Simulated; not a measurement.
# CsPbCl3 (cubic perovskite type): Wannier inputs, tried as typed

Aim: run 2 Wannier inputs for CsPbCl3 (cubic perovskite type) as typed, and read from each log whether it ends well.

Program: an electronic-structure code. Level of theory: plane waves, PAW; the settings change from run to run, as each input shows. These are calculated values, not measurements.

## Step 1: Starting point

The structure is cubic, space group Pm-3m (No. 221). Conventional cell: a = 5.677 Å, b = 5.677 Å, c = 5.677 Å, α = 90.00°, β = 90.00°, γ = 90.00°. Cs (site symmetry m-3m) has 12 Cl at 4.01 Å as nearest neighbours. Pb (site symmetry m-3m) has 6 Cl at 2.84 Å as nearest neighbours. Around Cl (site symmetry 4/mmm) lie 2 Pb at 2.84 Å and 4 Cs at 4.01 Å.

Coordinates:

```cif
data_structure
_symmetry_space_group_name_H-M 'Pm-3m'
_symmetry_Int_Tables_number 221
_cell_length_a 5.6771
_cell_length_b 5.6771
_cell_length_c 5.6771
_cell_angle_alpha 90.000
_cell_angle_beta 90.000
_cell_angle_gamma 90.000
_cell_volume 182.97
loop_
_atom_site_label
_atom_site_type_symbol
_atom_site_symmetry_multiplicity
_atom_site_Wyckoff_symbol
_atom_site_fract_x
_atom_site_fract_y
_atom_site_fract_z
_atom_site_occupancy
Cs1 Cs 1 a 0.00000 0.00000 0.00000 1
Pb1 Pb 1 b 0.50000 0.50000 0.50000 1
Cl1 Cl 3 c 0.50000 0.50000 0.00000 1
```

The cell was relaxed beforehand with r2SCAN; those runs aren't shown.

## Step 2: Run 1

The input, input.yaml:

```yaml
crystal:
  lattice:
    - [5.6770717564, 0.0, 0.0]
    - [0.0, 5.6770717564, 0.0]
    - [0.0, 0.0, 5.6770717564]
  atoms:
    - { symbol: Cs, position: [0.0, 0.0, 0.0] }
    - { symbol: Pb, position: [0.5, 0.5, 0.5] }
    - { symbol: Cl, position: [0.5, 0.5, 0.0] }
    - { symbol: Cl, position: [0.5, 0.0, 0.5] }
    - { symbol: Cl, position: [0.0, 0.5, 0.5] }
kpoints:
  mp_grid: { grid: [4, 4, 4] }
  band_path:
    path:
      - [[0.0, 0.0, 0.0], [-1.68992529434e-50, 0.5, 2.380894847606e-68], [0.5, 0.5, 1.243905913554e-34], [0.0, 0.0, 0.0], [0.5, 0.5, 0.5], [-1.68992529434e-50, 0.5, 2.380894847606e-68]]
      - [[0.5, 0.5, 0.5], [0.5, 0.5, 1.243905913554e-34]]
    npoints: 10
hamiltonian:
  xc: pbe
scf:
  occupations: { method: fixed }
  n_extra_bands: 13
output:
  forces: false
  stress: false
  eigenvalues: true
  wannier:
    kmesh: [4, 4, 4]
    projections:
      - { species: Cs, l: s, shell: 6 }
      - { species: Cl, l: p, shell: 3 }
      - { species: Pb, l: p, shell: 6 }
    minimise: true
    write_hr: true
    conv_tol: 1.0e-08
    max_iter: 1000
    disentanglement: { window: [3.05, 3.6] }
```

Command:

```bash
dft run input.yaml --threads 4 --pin off --max-ram 5529MiB --backend cpu --events-out ev --progress --plain --runs-dir out
```

The program printed:

```text
Warning: RAYON_NUM_THREADS=4 ignored (pool sized by the plan → 4); use --threads N
scf.n_extra_bands = 13 over 22 filled bands (N_el = 44.0): the run solves 35 bands
Engine: dft, x86_64-unknown-linux-gnu
Pseudopotentials: kind: paw
Pseudopotential: Cs, paw, valence charge 9, recommended cutoff 420 eV (normal), Cs.paw
Pseudopotential: Pb, paw, valence charge 14, recommended cutoff 420 eV (normal), Pb.paw
Pseudopotential: Cl, paw, valence charge 7, recommended cutoff 420 eV (normal), Cl.paw
Functional definition: PBE
  parameter kappa = 0.804
  parameter beta = 0.06672455060314922
  exchange = pbe_x(kappa = kappa, mu = beta*pi^2/3)
  correlation = pbe_c(beta = beta)
Crystal: 5 atoms, lattice volume = 182.967 Å³
Basis set: ecut = 420 eV, 3575 PW (Γ)
Bands: 35, of which v1, the nominal top of the filled ones, is band 22 counted from 1 (21 counted from 0)
Symmetry: 48 space group operations
Space group: Pm-3m (ITA 221), of the structure as read, at distance tolerance 5.7e-5 Å
k-points: 10 of 64
Non-local potential: Cs, projectors of the file, l = 0: 3, l = 1: 2, l = 2: 2, l = 3: 2
Non-local potential: Pb, projectors of the file, l = 0: 2, l = 1: 2, l = 2: 2, l = 3: 2
Non-local potential: Cl, projectors of the file, l = 0: 2, l = 1: 2, l = 2: 2
PAW form: soft (Blöchl's): semilocal exchange-correlation on the pseudo side does not see the compensation charge
PAW one-centre angular grid: Cs, 194 points (default); XC on 64 Gauss nodes
PAW one-centre angular grid: Pb, 590 points (default); XC on 64 Gauss nodes
PAW one-centre angular grid: Cl, 110 points (default); XC on 64 Gauss nodes
Initial density: superposition of atomic densities (neutral atoms: chi_scale 0, normalization atom), corrected by the library's trained network
Initial wavefunctions: pseudopotential atomic-orbital guess
Functional: x = pbe(κ = 0.804, μ = 0.2195149727645171), c = pbe(β = 0.06672455060314922)
SCF iter   1: F=—  HF=-20823.312246 eV  |F-HF|=—  |Δ(HF+E_count)|=         —  Δρ=5.25e-4  dr2=6.22e-4  ethr=1.77e-3  ⟨swp⟩=4.8  Hψ=1376  notcnv=0  defer=98
preconditioner: auto → Resta (q_TF=auto, 2.151 Å⁻¹)  ε∞=2.4  [insulator: Δε(μ)=2.099 eV  Ē_g=14.797 eV  n_scr=26 (ndim 8)  ℏωp=17.8 eV  f_vac=0.069  ε∞_Penn≈2.4]
SCF iter   2: F=—  HF=-20823.310619 eV  |F-HF|=—  |Δ(HF+E_count)|=   1.63e-3  Δρ=2.11e-4  dr2=8.05e-5  ethr=1.41e-6  ⟨swp⟩=3.1  Hψ=785  notcnv=0  defer=108
SCF iter   3: F=—  HF=-20823.310654 eV  |F-HF|=—  |Δ(HF+E_count)|=   3.41e-5  Δρ=9.57e-5  dr2=1.16e-5  ethr=1.83e-7  ⟨swp⟩=2.1  Hψ=496  notcnv=0  defer=105
SCF iter   4: F=—  HF=-20823.310678 eV  |F-HF|=—  |Δ(HF+E_count)|=   2.46e-5  Δρ=2.70e-5  dr2=9.65e-7  ethr=2.64e-8  ⟨swp⟩=2.1  Hψ=441  notcnv=0  defer=110
iter 5 did not close the SCF: its close was put off for the readings that it lacked (scf_convergence_deferred on its scf_iter line)
SCF iter   5: F=-20823.310682 eV  HF=-20823.310682 eV  |F-HF|=4.30e-8  |Δ(HF+E_count)|=   3.41e-6  Δρ=5.54e-6  dr2=5.50e-8  ethr=2.19e-9  ⟨swp⟩=2.0  Hψ=510  notcnv=0  defer=110
SCF iter   6: F=-20823.310682 eV  HF=-20823.310682 eV  |F-HF|=1.82e-9  |Δ(HF+E_count)|=   6.54e-8  Δρ=7.71e-7  dr2=9.39e-10  ethr=1.25e-10  ⟨swp⟩=11.8  Hψ=2434  notcnv=0
SCF 1 converged in 6 iterations: F = -20823.310682 eV  dr2 = 9.39e-10
NSCF: frozen V_eff on 62 k-points
NSCF: frozen V_eff on 13 k-points
the Wannier pass solved 13 of the 64 points of its mesh, and has the states at the others by symmetry: states obtained by the crystal's operations at points that were solved too leave a residual of 1.94e-13 eV (read by the count's bands and the next), within 4.17e-6 eV
SCF converged after 6 iterations
Free energy (F): -20823.310682 eV
Harris-Foulkes:  -20823.310682 eV  (|F-HF|=1.82e-9)
Internal energy: -20823.310682 eV  (E = F + TS)
E sigma→0 (E₀):  -20823.310682 eV
Fermi energy:    3.551096 eV
--- Per-component energies (eV) ---
  E_band       = -248.321510
  E_kinetic    = 911.920635
  E_local      = -2713.163666  (includes V_loc(G=0)·N_el)
  E_nonlocal   = 465.630110
  E_hartree    = 1026.755653
  E_xc         = -717.861090
  E_vxc        = -626.272877  (∫ρ·V_xc dr)
  E_paw        = -17446.610531  (= ΣΔE_a)
  E_vpaw       = -339.947601  (= ΣTr[D̂ρ^β])
  E_aug_tail   = 0.000322  (compensation charges beyond the density's cutoff)
  E_ewald      = -2349.982115
  E_smearing   = -0.000000  (= −TS)
  E_closure    = 0.000000  (closes the sum)
  Σ components = -20823.310682   (vs F -20823.310682, Δ=0.00e0)
--- Band table (eV; the first three rows and the last of 10) ---
  k-point 0: bands = ["-17.6191", "-13.1008", "-13.1008", "-12.9081", "-12.9081", "-12.9081", "-11.2603", "-10.4999", "-10.4999", "-4.4143", "-4.4143", "-4.4143", "-2.9720", "-0.7564", "-0.7564", "-0.7564", "1.2040", "1.2040", "1.2040", "1.2937", "1.2937", "1.2937", "7.0787", "8.0941", "8.0941", "8.9853", "8.9853", "8.9853", "9.6615", "9.6615", "9.6615", "11.9941", "11.9941", "11.9941", "14.0855"]
  k-point 1: bands = ["-17.6182", "-13.1007", "-13.0592", "-12.9087", "-12.9087", "-12.9081", "-11.1910", "-10.6415", "-10.4990", "-4.4096", "-4.4058", "-4.4058", "-3.4946", "-0.7199", "-0.7199", "0.2049", "1.1515", "1.1568", "1.1568", "1.2452", "1.2452", "1.3615", "7.5343", "8.2637", "8.4753", "8.5551", "8.9920", "8.9920", "9.1787", "9.9142", "9.9142", "11.2899", "11.9355", "11.9355", "12.4540"]
  k-point 2: bands = ["-17.6173", "-13.1006", "-13.0163", "-12.9093", "-12.9093", "-12.9081", "-11.0304", "-10.8762", "-10.4981", "-4.4049", "-4.3972", "-4.3972", "-3.8299", "-0.6815", "-0.6815", "0.6690", "1.1009", "1.1065", "1.1065", "1.1991", "1.1991", "2.0016", "6.6402", "8.4042", "8.9209", "8.9209", "8.9494", "9.3064", "9.4882", "10.5970", "10.5970", "10.6300", "10.8017", "11.3370", "11.3370"]
  k-point 9: bands = ["-17.6146", "-12.9625", "-12.9625", "-12.9105", "-12.9105", "-12.9105", "-10.8735", "-10.8735", "-10.8735", "-5.1556", "-4.4602", "-4.4602", "-4.4602", "0.6547", "0.6547", "0.6547", "1.0482", "1.0482", "1.6013", "1.6013", "1.6013", "3.5511", "5.6399", "5.6399", "5.6399", "8.8357", "9.2953", "9.2953", "9.2953", "10.4700", "10.4700", "11.7531", "11.7531", "11.7531", "12.7588"]
Error: output.wannier: at mesh point 0 (counted from 0) output.wannier.disentanglement.window holds 0 states for 13 functions, beside 0 of inner shells that are left out. Raise the window's top, and output.wannier.disentanglement.top_band where it is typed. No Wannier file is written
```

Run time: 11 s. Hardware: 4 threads of AMD EPYC 7R43 (Zen 3), shared host; peak memory 0.55 GiB.

**Diagnosis.** The run stopped with an error. The outer window holds fewer states than functions. Fix: widen it.

## Step 3: Run 2

input.yaml, as its differences from that of step 2:

```diff
@@ -22,3 +22,3 @@
   occupations: { method: fixed }
-  n_extra_bands: 13
+  n_extra_bands: 6
 output:
@@ -29,6 +29,3 @@
     kmesh: [4, 4, 4]
-    projections:
-      - { species: Cs, l: s, shell: 6 }
-      - { species: Cl, l: p, shell: 3 }
-      - { species: Pb, l: p, shell: 6 }
+    projections: []
     minimise: true
@@ -37,2 +34 @@
     max_iter: 1000
-    disentanglement: { window: [3.05, 3.6] }
```

Command:

```bash
dft run input.yaml --threads 4 --pin off --max-ram 5529MiB --backend cpu --events-out ev --progress --plain --runs-dir out
```

The program printed:

```text
Error: invalid value for `output.wannier.projections`: must list at least one trial orbital
```

Run time: 0.17 s. Hardware: 4 threads of AMD EPYC 7R43 (Zen 3), shared host; peak memory 0.1 GiB.

**Diagnosis.** Refused before any calculation. No trial orbital is listed. Cure: list the trial orbitals.

## Step 4: How the runs ended

| run | settings | ended | fault | time |
| --- | --- | --- | --- | --- |
| 1 | PBE, 13 functions, 4×4×4, window 3.05 to 3.6 eV | stopped by an error | the outer window holds fewer states than functions | 11 s |
| 2 | PBE, 0 functions, 4×4×4 | refused | no trial orbital is listed | 0.17 s |

In words: 1 stopped by an error, 1 refused. No run passed without a fault or warning, so no result is quoted.
